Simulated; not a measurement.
# SnGe7: lattice vibrations and screening, part 4 of 4

Aim: for SnGe7, relax the cell, relax to small forces and stress and get the zone-centre modes.

DFT PBEsol, scalar-relativistic, plane waves, PAW. Earlier steps stand in the parts before.

**5. Relaxing to 0.001 eV/Å**

The response runs start from a cell at rest, found with their own mesh and filling of the bands.

input.yaml reads:

```yaml
crystal:
  lattice:
    - [5.7907087136, 0.0, 0.0]
    - [0.0, -5.7907087136, 0.0]
    - [0.0, 0.0, -5.7907087136]
  atoms:
    - { symbol: Sn, position: [0.0, 0.5, 0.5] }
    - { symbol: Ge, position: [0.5, 0.0, 0.5] }
    - { symbol: Ge, position: [0.5, 0.5, 0.0] }
    - { symbol: Ge, position: [0.0, 0.0, 0.0] }
    - { symbol: Ge, position: [0.2584852207, 0.2415147793, 0.2415147793] }
    - { symbol: Ge, position: [0.7415147793, 0.7584852207, 0.2415147793] }
    - { symbol: Ge, position: [0.7415147793, 0.2415147793, 0.7584852207] }
    - { symbol: Ge, position: [0.2584852207, 0.7584852207, 0.7584852207] }
basis:
  ecutwfc: 420
kpoints:
  mp_grid: { grid: [6, 6, 6] }
hamiltonian:
  xc: pbesol
scf:
  occupations: { method: gaussian, width: 0.1 }
output:
  forces: true
  stress: true
  eigenvalues: true
relax:
  adjacent_minimum: "off"
  f_tol: 0.0015
  max_steps: 50
  cell: { stress_tol: 0.02 }
```

Run with:

```console
$ dft run input.yaml --threads 2 --pin off --max-ram 5120MiB --backend cpu --events-out ev --progress --plain --runs-dir out
```

The log of the run, cut to the lines that bear on the results:

```text
Warning: RAYON_NUM_THREADS=2 ignored (pool sized by the plan → 2); use --threads N
[...]
Pseudopotentials: kind: paw
Pseudopotential: Sn, paw, valence charge 14, recommended cutoff 420 eV (normal), Sn.paw
Pseudopotential: Ge, paw, valence charge 14, recommended cutoff 420 eV (normal), Ge.paw
Functional definition: PBEsol
[...]
Crystal: 8 atoms, lattice volume = 194.176 Å³
[...]
    - [0.0, 0.0, -5.7907087136]
  atoms:
    - { symbol: Sn, position: [0.0, 0.5, 0.5] }
    - { symbol: Ge, position: [0.5, 0.0, 0.5] }
    - { symbol: Ge, position: [0.5, 0.5, 0.0] }
    - { symbol: Ge, position: [0.0, 0.0, 0.0] }
    - { symbol: Ge, position: [0.2584852207000001, 0.24151477930000004, 0.24151477930000004] }
    - { symbol: Ge, position: [0.7415147793, 0.7584852207, 0.24151477930000004] }
    - { symbol: Ge, position: [0.7415147793, 0.24151477930000004, 0.7584852207] }
    - { symbol: Ge, position: [0.2584852207000001, 0.7584852207, 0.7584852207] }
```

Run time: 44 s. Hardware: 2 threads of Intel Xeon at 2.50GHz (Skylake/Cascade Lake), shared host; peak memory 0.59 GiB.

Step by step:

```csv
step,energy from step 1 (eV/cell),largest force component (eV/Å),pressure (GPa),volume (Å³)
1,0.0000,0.0011,0.01,194.18
2,0.0000,0.0011,0.01,194.18
```

Step 1 is the start. Step 2 repeats the geometry before it on a plane-wave basis chosen anew for that cell, so its energy need not be comparable with the rows above.

|  | before | after | change |
| --- | --- | --- | --- |
| a (Å) | 5.791 | 5.791 | 0.0 % |
| b (Å) | 5.791 | 5.791 | 0.0 % |
| c (Å) | 5.791 | 5.791 | 0.0 % |
| volume (Å³/atom) | 24.27 | 24.27 | 0.0 % |
| shortest distance (Å) | 2.480 | 2.480 | 0.0 % |
| space group (0.01 Å) | P-43m | P-43m | same |

The run keeps the 24 symmetry operations of the start, so it could not have lowered the symmetry.

**6. Linear response at Γ**

input.yaml: that of step 5 with these lines changed.

```diff
@@ -23,9 +23,5 @@
 output:
-  forces: true
-  stress: true
   eigenvalues: true
-relax:
-  adjacent_minimum: "off"
-  f_tol: 0.0015
-  max_steps: 50
-  cell: { stress_tol: 0.02 }
+phonons:
+  method: dfpt
+  eigenvectors: true
```

Run with:

```console
$ dft run input.yaml --threads 2 --pin off --max-ram 5120MiB --backend cpu --events-out ev --progress --plain --runs-dir out
```

The log of the run, cut to the lines that bear on the results:

```text
Warning: RAYON_NUM_THREADS=2 ignored (pool sized by the plan → 2); use --threads N
[...]
Pseudopotentials: kind: paw
Pseudopotential: Sn, paw, valence charge 14, recommended cutoff 420 eV (normal), Sn.paw
Pseudopotential: Ge, paw, valence charge 14, recommended cutoff 420 eV (normal), Ge.paw
Functional definition: PBEsol
[...]
Crystal: 8 atoms, lattice volume = 194.176 Å³
[...]
  ASR residual: 1.041e-4 → 0.000e0 eV/Å²; symmetrization residual: 9.831e-5 eV/Å²
  ASR residual per site (eV/Å²): 7.89e-5 8.56e-5 8.56e-5 8.56e-5 1.04e-4 1.04e-4 1.04e-4 1.04e-4
  Γ frequencies (cm⁻¹): 0.00 0.00 0.00 59.72 59.72 59.72 68.64 68.64 68.64 210.19 210.19 210.19 215.18 215.18 229.95 246.48 246.48 246.48 247.38 247.38 247.38 264.08 264.08 264.08
  non-analytic LO–TO correction: not included (Born effective charges unavailable; polar crystals: no LO–TO splitting at Γ)
```

It took 25 min on 2 threads of Intel Xeon at 2.50GHz (Skylake/Cascade Lake), shared host; peak memory 3.5 GiB.

The optical modes at Γ, the three translations left out (i: imaginary):

| cm⁻¹ | meV | modes |
| --- | --- | --- |
| 60 | 7.4 | 3 |
| 69 | 8.5 | 3 |
| 210 | 26.1 | 3 |
| 215 | 26.7 | 2 |
| 230 | 28.5 | 1 |
| 246 | 30.6 | 3 |
| 247 | 30.7 | 3 |
| 264 | 32.7 | 3 |

Displacements in the lowest optical mode (60 cm⁻¹), eigenvector over the root of the mass, scaled so that the longest move is 1. It is one member of a degenerate level, so its direction within the level is arbitrary.

| atom | x | y | z |
| --- | --- | --- | --- |
| Sn1 | -0.27 | 0.41 | -0.87 |
| Ge2 | 0.03 | -0.05 | 0.90 |
| Ge3 | 0.03 | -0.42 | 0.10 |
| Ge4 | 0.28 | -0.05 | 0.10 |
| Ge5 | -0.21 | -0.61 | 0.15 |
| Ge6 | 0.67 | 0.27 | 0.01 |
| Ge7 | -0.62 | 0.53 | -0.26 |
| Ge8 | 0.26 | -0.34 | 0.42 |

Displacements in the highest mode (264 cm⁻¹), eigenvector over the root of the mass, scaled so that the longest move is 1. It is one member of a degenerate level, so its direction within the level is arbitrary.

| atom | x | y | z |
| --- | --- | --- | --- |
| Sn1 | 0.00 | 0.21 | 0.17 |
| Ge2 | 0.00 | 0.74 | 0.65 |
| Ge3 | 0.00 | 0.79 | 0.61 |
| Ge4 | 0.00 | 0.74 | 0.61 |
| Ge5 | 0.18 | -0.57 | -0.44 |
| Ge6 | 0.02 | -0.74 | -0.64 |
| Ge7 | -0.02 | -0.74 | -0.64 |
| Ge8 | -0.18 | -0.57 | -0.44 |

**7. Results**

The summary covers parts 1 to 4. Changes of volume or cell count from the first structure of part 1.

| quantity | value |
| --- | --- |
| relaxed cell | a = 5.791 Å, b = 5.791 Å, c = 5.791 Å, α = 90.00°, β = 90.00°, γ = 90.00° |
| space group (0.01 Å) | P-43m (No. 215) |
| volume | 24.27 Å³/atom |
| formation energy (elements from runs with the same settings, not shown) | +0.03 eV/atom |
| optical modes at Γ | 60 to 264 cm⁻¹ |

In words: The cell grew by 1.7 % in volume on relaxing. All optical modes at Γ are real, so no distortion that keeps the cell lowers the energy to second order; that says nothing of other wave vectors.
